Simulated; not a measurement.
# SbAsAu: a trial structure relaxed, part 3 of 3

The task: take a trial cell of SbAsAu to zero force and stress.

DFT PBE, scalar-relativistic, plane waves, PAW.

**5. Full relaxation**

The end of the coarse run is the new start.

input.yaml reads:

```yaml
crystal:
  lattice:
    - [4.9433802758, 0.0, 0.0]
    - [-2.4716901379, 4.2810928994, 0.0]
    - [0.0, 0.0, 23.8]
  atoms:
    - { symbol: Sb, position: [0.0, 0.0, 0.2941176471] }
    - { symbol: As, position: [0.3333333333, 0.6666666667, 0.2941176471] }
    - { symbol: Au, position: [0.6666666667, 0.3333333333, 0.2941176471] }
  periodic: [true, true, false]
basis:
  ecutwfc: 420
kpoints:
  mp_grid: { grid: [12, 12, 1] }
hamiltonian:
  xc: pbe
scf:
  occupations: { method: gaussian, width: 0.1 }
output:
  forces: true
  stress: true
  eigenvalues: true
  write_density: true
  write_potential: true
  elf: true
  volumetric_format: npy
relax:
  adjacent_minimum: "off"
  f_tol: 0.01
  max_steps: 80
  cell: { stress_2d_tol: 0.02 }
```

On the command line:

```
dft run input.yaml --threads 1 --pin off --max-ram 2048MiB --backend cpu --events-out ev --progress --plain --runs-dir out
```

Standard output, shortened:

```text
Warning: RAYON_NUM_THREADS=1 ignored (pool sized by the plan → 1); use --threads N
[...]
Pseudopotentials: kind: paw
Pseudopotential: Sb, paw, valence charge 15, recommended cutoff 420 eV (normal), Sb.paw
Pseudopotential: As, paw, valence charge 15, recommended cutoff 420 eV (normal), As.paw
Pseudopotential: Au, paw, valence charge 19, recommended cutoff 420 eV (normal), Au.paw
Functional definition: PBE
[...]
Crystal: 3 atoms, lattice volume = 503.681 Å³
Basis set: ecut = 420 eV, 9817 PW (Γ), exchange–correlation on 72×72×320 points (8 copies of the dense FFT grid, shifted against one another)
[...]
WARN: The output density's exchange-correlation potential varies sharply where the density is thin. Do not read a vacuum level from v_tot or v_xc, or from such a field of the output density. On a cell that repeats whose density bears no net charge and no dipole along the vacuum's axis use [...]
--- Band table (eV; the first three rows and the last of 19) ---
[...]
--- Relaxed structure (2 steps of the walk, 2 accepted, 1 SCFs on fresh bases) ---
  F+E_penalty+E_count = -24488.21142674 eV   max|allowed force component| = 2.128e-16 eV/Å   (the final SCF, on the basis selected at the relaxed cell)
  cell:  # Å, volume = 504.6795 Å³
    - [4.948277219841837, 0.0, 0.0]
    - [-2.4741386099209186, 4.285333777350866, 0.0]
    - [0.0, 0.0, 23.8]
  atoms:
    - { symbol: Sb, position: [2.2261454756491188e-34, 4.798600082466405e-34, 0.2941176471] }
    - { symbol: As, position: [0.3333333333333333, 0.6666666666666666, 0.2941176471] }
    - { symbol: Au, position: [0.6666666666666666, 0.3333333333333333, 0.2941176471] }
```

Wall time 1.7 min (1 thread of Arm Neoverse V2, shared host); peak memory 0.73 GiB.

Relaxation path:

| step | energy from step 1 (eV/cell) | largest force component (eV/Å) | area (Å²) |
| --- | --- | --- | --- |
| 1 | 0.0000 | 0.0000 | 21.163 |
| 2 | -0.0001 | 0.0000 | 21.205 |
| 3 | -0.0001 | 0.0000 | 21.205 |

Step 1 is the start. The plane-wave basis is chosen anew at step 3, where the geometry repeats and the energy can jump.

|  | before | after |
| --- | --- | --- |
| a (Å) | 4.943 | 4.948 |
| b (Å) | 4.943 | 4.948 |
| γ (°) | 120.0 | 120.0 |
| area (Å²/atom) | 7.05 | 7.07 |
| thickness between outermost nuclei (Å) | 0.00 | 0.00 |
| shortest distance (Å) | 2.854 | 2.857 |
| layer group | p-6m2 (No. 78) | p-6m2 (No. 78) |

Density in a lattice plane of the grid's cell (edges 4.95 and 4.95 Å, at 0.294 of the third edge), which holds Sb and As and Au.

Ten even steps from ' ' (0.22 e/Å³) to '@' (28.79 e/Å³):
```
++--..                                    ..--++
::..                                      ..::::
                                                
                  ....                          
              ..--==--..                        
            ::++%%%%==..                        
          ..==%%@@**::                          
          ..==**++::                            
          ....::..                              
                                  ......        
                              ....::::....      
                            ..::------::..      
                          ..::======--..        
                          ::--====--::..        
                        ..::------::..          
                          ........              
                                                
::::::..                                      ..
++++--..                                    ..--
##**::                                      ::**
```
Columns run along the first of these edges and rows up along the second, over one cell in 24 and 20 even steps from the bottom left corner. Atoms in the plane (fractional): Sb at (0.00, 0.00), As at (0.33, 0.67), Au at (0.67, 0.33).

ELF in the same plane.

Ten even steps from ' ' (0.00) to '@' (0.76):
```
    ..--============++++++++============--..    
  ::--========++****####****++==========--..    
--========++++**############**++========----::::
========++**######****######**++================
======++**####++==--==++####**++================
====++**####++--------++####**==================
--==++####**----==--==####**++==----==========--
--==**####++--::--==**####++==------------------
--++**####**++++**####**++==------========------
--++**##############**++==----==++******++==----
--==****########**++==----==++**########**++----
--==++++++**++++++==----==++**##%%%%%%##**==----
--==============--------++**##@@@@@@%%##++==----
================------==**##%%@@@@%%##**==------
==================----++**##%%%%%%##**++----====
==================--==++****####**++==----==++==
--::::----========----==++++++++====--==========
      ..--========------======------========--::
      ..--========------------------======--..  
      ::========------------------========::    
```
Columns run along the first of these edges and rows up along the second, over one cell in 24 and 20 even steps from the bottom left corner. Atoms in the plane (fractional): Sb at (0.00, 0.00), As at (0.33, 0.67), Au at (0.67, 0.33).

Both are smooth fields of the valence electrons: close to the nuclei they are not physical.

The highest ELF values outside the cores: 0.80 beside As, off the lines to its neighbours, 1.2 Å from As; 0.73 beside Sb, off the lines to its neighbours, 1.6 Å from Sb.

**6. Changed: xc_grid 1, pseudopotentials.kind nc, pseudopotentials.accuracy standard, occupations.width 0.025, ecutwfc left out**

input.yaml reads:

```yaml
crystal:
  lattice:
    - [4.9482772198, 0.0, 0.0]
    - [-2.4741386099, 4.2853337774, 0.0]
    - [0.0, 0.0, 23.8]
  atoms:
    - { symbol: Sb, position: [0.0, 0.0, 0.2941176471] }
    - { symbol: As, position: [0.3333333333, 0.6666666667, 0.2941176471] }
    - { symbol: Au, position: [0.6666666667, 0.3333333333, 0.2941176471] }
  periodic: [true, true, false]
basis:
  xc_grid: 1
kpoints:
  mp_grid: { grid: [12, 12, 1] }
hamiltonian:
  xc: pbe
  pseudopotentials: { kind: nc, accuracy: standard }
scf:
  occupations: { method: gaussian, width: 0.025 }
output:
  forces: true
  eigenvalues: true
  stress: true
```

On the command line:

```
dft run input.yaml --threads 1 --pin off --max-ram 2048MiB --backend cpu --events-out ev --progress --plain --runs-dir out
```

Standard output, shortened:

```text
Warning: RAYON_NUM_THREADS=1 ignored (pool sized by the plan → 1); use --threads N
[...]
Pseudopotentials: kind: nc
Pseudopotential: Sb, nc, valence charge 15, recommended cutoff 1088.45545 eV (normal), Sb.nc.paw (PseudoDojo's, or run here from an input of PseudoDojo's; its table is named by hamiltonian.pseudopotentials.accuracy)
[...]
Fermi energy:    -4.877125 eV
[...]
--- Forces (eV/Å), atoms counted from 1 ---
  atom   1  Sb     0.00000000     0.00000000     0.00000000
  atom   2  As     0.00000000    -0.00000000    -0.00000000
  atom   3  Au    -0.00000000    -0.00000000    -0.00000000
[...]
--- 2D stress c σ (N/m, compression-positive) ---
        0.055721       0.000000       0.000000
        0.000000       0.055721       0.000000
        0.000000       0.000000       0.000000
  P = ½ c Tr σ = 0.0557 N/m
--- Band table (eV; the first three rows and the last of 19) ---
[...]
```

It took 2.3 min on 1 thread of Arm Neoverse V2, shared host; peak memory 1.5 GiB.

| run | ending | energy change | gap (eV) | force (eV/Å) | cycles | time |
| --- | --- | --- | --- | --- | --- | --- |
| step 5 | converged | - | 0.00 | 0.00 | - | 1.7 min |
| variant | converged | not comparable | 0.00 | 0.00 | 9 | 2.3 min |


**7. Outcome**

The summary covers parts 1 to 3. Changes of volume or cell count from the first structure of part 1.

| quantity | value |
| --- | --- |
| symmetry at the end (tolerance 0.05 Å) | layer group p-6m2 (No. 78) |
| relaxed cell | a = 4.948 Å, b = 4.948 Å, γ = 120.0° |
| area | 7.07 Å²/atom |
| thickness between outermost nuclei | 0.00 Å |
| energy over the elements | +0.58 eV/atom |
| gap on the mesh | none (metal) |

**Reading.** The layer group p-6m2 (No. 78) is kept, and the area per atom shrinks by 33.5 % from the first guess. The formation energy is positive, so the separate elements lie lower. No finished test with a distortion of lower symmetry is shown, so the end may be a saddle point. The runs treat Au, Sb without spin-orbit coupling. The last relaxation has no spin, and with this many d or unpaired electrons a magnetic state may lie lower.
